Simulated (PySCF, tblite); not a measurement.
**C₇H₇ClO₃: geometry, infrared bands and NMR shifts**

Aim: predict the infrared bands and NMR shifts of C₇H₇ClO₃ (`COC(=O)C1=CCC(Cl)=CO1`).

The runs use tblite 0.8.0 and PySCF 2.14.0, with density-fitted response routines of our own; the level of theory stands in each step. All values are computed, except where a source is named. Atoms are numbered from 0 throughout.

## (1) The starting structure

18 atoms, charge 0, multiplicity 1; geometry from: force field or distance geometry start.

Bonds of the start (Å): C0–O1 1.44, O1–C2 1.34, C2–O3 1.23, C2–C4 1.50, C4–C5 1.36, C5–C6 1.50, C6–C7 1.50, C7–Cl8 1.72, C7–C9 1.33, C9–O10 1.38, O10–C4 1.39, C0–H11 1.09, C0–H12 1.08, C0–H13 1.09, C5–H14 1.09, C6–H15 1.09, C6–H16 1.09, C9–H17 1.08.

## (2) Geometry optimisation with GFN2-xTB

Job settings and geometry (Å):

```
{"job": {"kind": "relax", "xc": "GFN2-xTB", "basis": "xTB"}, "charge": 0, "multiplicity": 1}
C      3.522200    -0.554000     0.536900
O      2.091500    -0.472400     0.679400
C      1.459500     0.016700    -0.393900
O      1.979600     0.394300    -1.445200
C     -0.020500     0.054800    -0.131300
C     -0.844900     0.520000    -1.103600
C     -2.328000     0.589900    -0.916500
C     -2.739100     0.090100     0.440600
Cl    -4.423500     0.099700     0.793100
C     -1.855100    -0.358100     1.331100
O     -0.495200    -0.394300     1.091300
H      3.931700     0.443300     0.381500
H      3.771800    -1.217800    -0.278200
H      3.936300    -0.962000     1.458300
H     -0.445200     0.873000    -2.050300
H     -2.655100     1.627700    -1.026200
H     -2.807300    -0.008700    -1.692400
H     -2.087400    -0.735900     2.313600
```

Started as:

```console
> OMP_NUM_THREADS=1 python probes_run.py task.json out
```

One launch serves the whole session: the jobs run in the order shown.

Log:

```text
step      E/eV     max force
  0    -960.04379    2.310
  1    -960.10351    2.047
  2    -960.14262    0.391
  3    -960.16009    0.384
  4    -960.17652    0.513
  5    -960.18581    0.222
  6    -960.19103    0.133
  7    -960.19324    0.120
  8    -960.19506    0.112
  9    -960.19603    0.070
 10    -960.19670    0.061
 11    -960.19736    0.059
 12    -960.19800    0.057
 13    -960.19841    0.043
 14    -960.19861    0.031
 15    -960.19875    0.031
 16    -960.19890    0.034
 17    -960.19904    0.026
 18    -960.19914    0.019
 19    -960.19920    0.017
 20    -960.19925    0.019
 21    -960.19932    0.021
 22    -960.19939    0.017
 23    -960.19945    0.019
 24    -960.19951    0.021
 25    -960.19955    0.016
 26    -960.19960    0.015
 27    -960.19966    0.017
 28    -960.19974    0.029
 29    -960.19981    0.031
 30    -960.19988    0.021
 31    -960.19992    0.016
 32    -960.19996    0.017
 33    -960.20000    0.022
 34    -960.20004    0.019
 35    -960.20008    0.015
 36    -960.20011    0.013
 37    -960.20013    0.012
 38    -960.20015    0.010
 39    -960.20016    0.005
```

The steps of the relaxation: (not every step is listed)

| step | energy from step 0 (eV) | largest force (eV/Å) |
| --- | --- | --- |
| 0 | 0.0000 | 2.3096 |
| 1 | -0.0597 | 2.0468 |
| 2 | -0.0988 | 0.3911 |
| 3 | -0.1163 | 0.3845 |
| 4 | -0.1327 | 0.5127 |
| 5 | -0.1420 | 0.2216 |
| 6 | -0.1472 | 0.1326 |
| 7 | -0.1495 | 0.1195 |
| 8 | -0.1513 | 0.1121 |
| 10 | -0.1529 | 0.0610 |
| 12 | -0.1542 | 0.0568 |
| 14 | -0.1548 | 0.0314 |
| 16 | -0.1551 | 0.0344 |
| 18 | -0.1554 | 0.0191 |
| 20 | -0.1555 | 0.0189 |
| 22 | -0.1556 | 0.0170 |
| 24 | -0.1557 | 0.0206 |
| 26 | -0.1558 | 0.0154 |
| 28 | -0.1560 | 0.0287 |
| 30 | -0.1561 | 0.0211 |
| 32 | -0.1562 | 0.0166 |
| 34 | -0.1562 | 0.0185 |
| 35 | -0.1563 | 0.0150 |
| 36 | -0.1563 | 0.0130 |
| 37 | -0.1563 | 0.0120 |
| 38 | -0.1564 | 0.0102 |
| 39 | -0.1564 | 0.0052 |

Close pairs (by a distance rule), those that changed most:

| bond | before (Å) | after (Å) | change (Å) |
| --- | --- | --- | --- |
| C2–O3 | 1.232 | 1.206 | -0.026 |
| C4–C5 | 1.357 | 1.334 | -0.022 |
| C0–O1 | 1.440 | 1.420 | -0.020 |
| C9–O10 | 1.381 | 1.362 | -0.019 |
| C4–O10 | 1.386 | 1.367 | -0.019 |
| C2–C4 | 1.504 | 1.489 | -0.015 |
| C0–H12 | 1.080 | 1.092 | +0.012 |
| C5–H14 | 1.087 | 1.078 | -0.008 |

The next job starts from the end point, and lists it.

## (3) Harmonic vibrations with GFN2-xTB

Job settings and geometry (Å):

```
{"job": {"kind": "ir", "xc": "GFN2-xTB", "basis": "xTB"}, "charge": 0, "multiplicity": 1}
C      3.493266    -0.556427     0.554245
O      2.080923    -0.471430     0.677477
C      1.432437     0.015554    -0.377496
O      1.965576     0.375946    -1.397735
C     -0.038839     0.066597    -0.156127
C     -0.857247     0.527304    -1.104199
C     -2.343757     0.601028    -0.935046
C     -2.688114     0.081927     0.432237
Cl    -4.363860     0.074247     0.846951
C     -1.785494    -0.355423     1.302008
O     -0.444072    -0.388744     1.067741
H      3.918516     0.433462     0.376294
H      3.762493    -1.207196    -0.280282
H      3.855747    -0.966532     1.493076
H     -0.426807     0.861584    -2.034542
H     -2.693113     1.634269    -1.052169
H     -2.848547     0.009083    -1.708469
H     -2.027866    -0.728932     2.284379
```

Log:

```text
mode    cm-1     km/mol
  1      39.1      0.00
  2      44.4      2.56
  3      55.1      2.06
  4     106.0      0.45
  5     135.6      0.42
  6     220.6      4.84
  7     243.2      5.15
  8     274.3      1.72
  9     285.5      0.37
 10     297.3     15.44
 11     396.1      2.73
 12     449.1      3.77
 13     494.3      1.68
 14     495.5     31.64
 15     556.4      0.80
 16     705.3      4.45
 17     719.1     30.74
 18     803.0      8.08
 19     816.7     32.18
 20     821.8      0.35
 21     949.5     62.90
 22     978.3      1.65
 23     987.2     10.55
 24    1012.3     41.16
 25    1047.0     90.31
 26    1101.4     29.05
 27    1121.9      1.38
 28    1138.1    194.72
 29    1144.1      1.09
 30    1157.5     34.07
 31    1218.3    234.85
 32    1246.8     67.34
 33    1287.6    122.41
 34    1323.4     17.22
 35    1386.8     10.54
 36    1439.0      8.94
 37    1460.3      4.34
 38    1462.8      4.46
 39    1685.9    163.09
 40    1713.9     20.48
 41    1747.9    327.76
 42    2889.2      9.52
 43    2928.7     31.34
 44    2977.6     13.00
 45    2989.6     15.72
 46    3048.5      6.44
 47    3106.1     11.76
 48    3109.8      2.86
```

The strongest bands and the atoms that carry them (share of the mass-weighted mode):

| cm⁻¹ | km/mol | atoms |
| --- | --- | --- |
| 950 | 62.9 | O10 28 %, C5 17 %, C6 15 %, C9 11 % |
| 1047 | 90.3 | H14 19 %, H16 12 %, H15 12 %, C6 10 % |
| 1138 | 194.7 | O10 33 %, C9 20 % |
| 1218 | 234.8 | C2 32 %, H14 25 %, C4 11 % |
| 1247 | 67.3 | H17 44 %, C2 13 %, C4 10 % |
| 1288 | 122.4 | C4 34 %, H14 21 %, H17 13 % |
| 1686 | 163.1 | C4 43 %, C5 40 % |
| 1748 | 327.8 | C2 63 %, O3 35 % |

## (4) Shielding tensors: PBE0/pcSseg-1

Same as in step 3 but for these lines:

```diff
@@ -1,2 +1,2 @@
-{"job": {"kind": "ir", "xc": "GFN2-xTB", "basis": "xTB"}, "charge": 0, "multiplicity": 1}
+{"job": {"kind": "nmr", "xc": "PBE0", "basis": "pcSseg-1"}, "charge": 0, "multiplicity": 1}
 C      3.493266    -0.556427     0.554245
```

Method: GIAO PBE0/pcSseg-1 NMR shielding, non-relativistic, gas phase.

Log:

```text
coarse grid: 16824 points
cycle   1  E = -955.7501724401  dE =  2.159e+00  |g| = 9.602e-01  |ddm| = 4.208e+00
cycle   2  E = -955.3780437569  dE =  3.721e-01  |g| = 1.713e+00  |ddm| = 2.371e+00
cycle   3  E = -955.9056954182  dE = -5.277e-01  |g| = 2.798e-01  |ddm| = 1.751e+00
cycle   4  E = -955.9182365452  dE = -1.254e-02  |g| = 1.192e-01  |ddm| = 2.790e-01
cycle   5  E = -955.9205581659  dE = -2.322e-03  |g| = 2.532e-02  |ddm| = 8.326e-02
cycle   6  E = -955.9206601071  dE = -1.019e-04  |g| = 1.393e-02  |ddm| = 3.148e-02
cycle   7  E = -955.9207039722  dE = -4.387e-05  |g| = 3.488e-03  |ddm| = 1.492e-02
cycle   8  E = -955.9207066540  dE = -2.682e-06  |g| = 7.567e-04  |ddm| = 3.708e-03
final grid: 161432 points
cycle   9  E = -956.0171565252  dE = -2.832e-05  |g| = 1.570e-02  |ddm| = 3.321e-02
cycle  10  E = -956.0170847590  dE =  7.177e-05  |g| = 2.515e-02  |ddm| = 2.999e-02
cycle  11  E = -956.0171993895  dE = -1.146e-04  |g| = 2.829e-03  |ddm| = 2.059e-02
cycle  12  E = -956.0172010968  dE = -1.707e-06  |g| = 6.630e-04  |ddm| = 2.797e-03
cycle  13  E = -956.0172011815  dE = -8.477e-08  |g| = 1.881e-04  |ddm| = 6.211e-04
cycle  14  E = -956.0172011890  dE = -7.489e-09  |g| = 6.185e-05  |ddm| = 1.875e-04
cycle  15  E = -956.0172011896  dE = -5.580e-10  |g| = 3.105e-05  |ddm| = 7.293e-05
converged SCF energy = -956.0172011896

GIAO shielding tensors (ppm)
atom      isotropic    diamagn.    paramagn.     s11        s22        s33       span
  0 C      132.884     240.371    -107.487    103.231    117.202    178.218     74.987
  1 O      150.819     401.560    -250.740    -34.980    230.472    256.965    291.945
  2 C       18.436     250.166    -231.730    -76.025     60.942     70.389    146.414
  3 O      -69.991     403.717    -473.708   -317.844   -220.069    327.941    645.785
  4 C       38.521     253.924    -215.403    -57.634     69.882    103.315    160.949
  5 C       68.286     257.706    -189.420    -29.451     71.812    162.496    191.947
  6 C      152.869     245.292     -92.423    136.403    157.512    164.693     28.290
  7 C       63.951     258.499    -194.549    -18.335     93.565    116.622    134.957
  8 Cl     766.913    1143.596    -376.683    626.852    664.643   1009.245    382.394
  9 C       40.849     244.320    -203.471    -52.655     74.093    101.110    153.765
 10 O      171.717     399.454    -227.738     80.843    125.313    308.994    228.150
 11 H       27.685      26.774       0.911     23.861     25.454     33.739      9.878
 12 H       27.691      26.771       0.920     23.863     25.454     33.756      9.893
 13 H       27.820      26.837       0.983     23.813     26.367     33.279      9.466
 14 H       25.341      33.479      -8.138     22.211     25.237     28.574      6.363
 15 H       28.437      28.149       0.289     24.095     27.846     33.371      9.276
 16 H       28.438      28.149       0.289     24.095     27.847     33.371      9.277
 17 H       24.992      29.330      -4.338     21.163     24.948     28.865      7.702
```

It took 2.9 min on 1 thread of Intel Xeon at 2.50GHz, shared host; peak memory 1 GiB.

The references, computed at this level on geometries of the same kind, shield at (ppm): ¹H TMS 31.72, ¹³C TMS 186.9, ¹⁷O H2O 336.1, ³⁵Cl HCl 950. Their shielding less the atom's gives the shift. The references are single molecules in the gas phase, so shifts against H2O, NH3 or PH3 are not on the usual liquid scales. Atoms listed in one row are averaged.

| atoms | environment | σ (ppm) | δ (ppm) | δ scaled to CDCl3 |
| --- | --- | --- | --- | --- |
| C2 | ester carbonyl carbon | 18.4 | 168.5 | 162.5 |
| C4 | alkene carbon bearing oxygen | 38.5 | 148.4 | 142.9 |
| C9 | alkene carbon bearing oxygen | 40.8 | 146.1 | 140.7 |
| C7 | β carbon of an enol-ether or enamine type C=C | 64.0 | 123.0 | 118.1 |
| C5 | β carbon of a C=C–C=O unit | 68.3 | 118.6 | 113.9 |
| C0 | methyl carbon bonded to O | 132.9 | 54.0 | 50.8 |
| C6 | allylic sp3 CH2 | 152.9 | 34.1 | 31.3 |
| H17 | hydrogen on an alkene carbon bearing oxygen | 24.99 | 6.72 | 6.45 |
| H14 | hydrogen on a β carbon of a C=C–C=O unit | 25.34 | 6.38 | 6.12 |
| H11, H12, H13 | hydrogen on a methyl carbon bonded to O | 27.73 | 3.99 | 3.86 |
| H15, H16 | hydrogen on an allylic sp3 CH2 | 28.44 | 3.28 | 3.20 |
| O3 | ester carbonyl oxygen | -70.0 | 406.1 | – |
| O1 | ester alkoxy oxygen | 150.8 | 185.3 | – |
| O10 | ether oxygen | 171.7 | 164.4 | – |
| Cl8 | chlorine bonded to C | 767 | 183 | – |

The scaled column applies a straight-line fit of computed shieldings to shifts measured in CDCl3, with any fitted terms for Cl, Br or S neighbours (root-mean-square error 0.16 ppm for H, 1.9 ppm for C).

The run also stored atomic charges by several schemes (e):

| atoms | Mulliken | IAO | Hirshfeld | ESP fit |
| --- | --- | --- | --- | --- |
| C0 | -0.03 | -0.21 | -0.03 | -0.26 |
| O1 | -0.46 | -0.32 | -0.10 | -0.27 |
| C2 | 0.57 | 0.51 | 0.20 | 0.71 |
| O3 | -0.41 | -0.47 | -0.25 | -0.54 |
| C4 | 0.09 | 0.12 | 0.05 | 0.04 |
| C5 | -0.16 | -0.17 | -0.04 | -0.25 |
| C6 | 0.04 | -0.27 | -0.07 | 0.30 |
| C7 | -0.41 | -0.08 | -0.01 | -0.28 |
| Cl8 | -0.08 | -0.03 | -0.03 | -0.08 |
| C9 | 0.34 | 0.03 | 0.01 | 0.20 |
| O10 | -0.43 | -0.28 | -0.09 | -0.30 |

Mayer bond orders: C0–O1 0.87, O1–C2 1.12, C2–O3 1.93, C2–C4 0.98, C4–C5 1.71, C5–C6 1.02, C6–C7 0.97, C7–Cl8 1.06, C7–C9 1.75, C9–O10 1.01, O10–C4 0.98.

Ring of atoms C4, C5, C6, C7, C9, O10: NICS(0) 1.7, NICS(1) -0.1, NICS(1)zz 6.4 ppm.

Orbitals, density, ELF and potential are computed afterwards from the orbital file.

Frontier orbitals at PBE0/pcSseg-1, with the share of their density that lies nearest to each atom:

| orbital | energy (eV) | lies on |
| --- | --- | --- |
| HOMO | -6.59 | O10 20 %; C7 20 %; C5, C9 about 13 % each |
| LUMO | -1.38 | C5 25 %; C2, C4 about 17 % each; O3 12 % |

ELF in a plane through or near 14 of the atoms.

Ten even steps from '0' (0.00) to '9' (1.00):
```
0000000000000000000000000000
0000000000000000000000000000
0000000000000000000000000000
0000000000000001000000000000
0000000002330089700000000000
0000000147884199900000000000
0000000278585199811210000000
0000000068372053384651000000
0000023104616473284240000000
0000056435629067347840364100
0000032185735333026654887200
0001598474720666474374388200
0005999418811857328461656100
0002999202302872576038885000
0000398000001321899018873000
0000000000000002999104431000
0000000000000001798000000000
0000000000000000000000000000
0000000000000000000000000000
0000000000000000000000000000
```
The map spans 13.7 Å across and 10.4 Å up, centred on the molecule. Atoms in the plane (x, y in Å): C0 (-3.6, -0.3), O1 (-2.2, -0.6), C2 (-1.4, 0.5), O3 (-1.8, 1.6), C4 (0.1, 0.2), C5 (1.0, 1.1), C6 (2.5, 0.8), C7 (2.6, -0.7), Cl8 (4.3, -1.2), C9 (1.6, -1.5), O10 (0.3, -1.2), H13 (-4.0, -1.3), H14 (0.7, 2.1), H17 (1.8, -2.6).

log10 of the density (e/Å³) in the same plane.

Ten even steps from '0' (-4.0) to '9' (2.0):
```
0000000000000000000000000000
0000000000000000000000000000
0000000000000000000000000000
0000000012221122211000000000
0000000234443344432221000000
0000001346654456543332200000
0000112457765467655543210000
0001233457875567766654321000
0002345556776667768764332100
0013466666777786666664444210
0013467777766676556765654320
0013467668755677667867765421
0013466556645787787667965420
0012455434434566676556665320
0001233322223445676445554310
0000111100001224565333433100
0000000000000012343222221000
0000000000000001121100000000
0000000000000000000000000000
0000000000000000000000000000
```
The map spans 13.7 Å across and 10.4 Å up, centred on the molecule. Atoms in the plane (x, y in Å): C0 (-3.6, -0.3), O1 (-2.2, -0.6), C2 (-1.4, 0.5), O3 (-1.8, 1.6), C4 (0.1, 0.2), C5 (1.0, 1.1), C6 (2.5, 0.8), C7 (2.6, -0.7), Cl8 (4.3, -1.2), C9 (1.6, -1.5), O10 (0.3, -1.2), H13 (-4.0, -1.3), H14 (0.7, 2.1), H17 (1.8, -2.6).

On the surface of density 0.002 e/bohr³ the electrostatic potential runs from -1.46 V near O3 to 1.06 V near H17.

## (5) Summary of results

| quantity | value |
| --- | --- |
| strongest single infrared mode (GFN2-xTB) | 1748 cm⁻¹, 328 km/mol |
| zero-point energy (GFN2-xTB) | 79.5 kcal/mol |
| ¹³C shifts against TMS (PBE0/pcSseg-1) | 168.5, 148.4, 146.1, 123.0, 118.6, 54.0, 34.1 ppm |
| ¹H shifts against TMS (PBE0/pcSseg-1) | 6.72, 6.38, 3.99, 3.28 ppm |
| ¹⁷O shifts against H2O (PBE0/pcSseg-1) | 406.1, 185.3, 164.4 ppm |
| ³⁵Cl shifts against HCl (PBE0/pcSseg-1) | 183 ppm |
| surface potential, least and greatest | -1.46 V and 1.06 V |

Over 39 steps the energy fell by 0.156 eV; of the bonded pairs, C2–O3 changed most, 1.232 to 1.206 Å. No mode is imaginary among the 48: a minimum at this level. The strongest single mode, at 1748 cm⁻¹, moves mainly C2 and O3. Unscaled tight-binding wavenumbers are off by several per cent, some by more. Its intensities can rank the bands wrongly. C2 (ester carbonyl carbon) lies farthest downfield among carbon, at 168.5 ppm; it is a carbonyl in resonance with an O or N lone pair, the region of acids, esters and amides. H17 (hydrogen on an alkene carbon bearing oxygen) lies farthest downfield among hydrogen, at 6.72 ppm; attached to an sp2 carbon and in the plane of the double bond. At PBE0/pcSseg-1: Shielding is most anisotropic at O3 (span 646 ppm, paramagnetic term -474 ppm). At PBE0/pcSseg-1, counted by nearest atom on the grid, the HOMO lies on O10 20 %; C7 20 %, the LUMO on C5 25 %; C2, C4 about 17 % each.
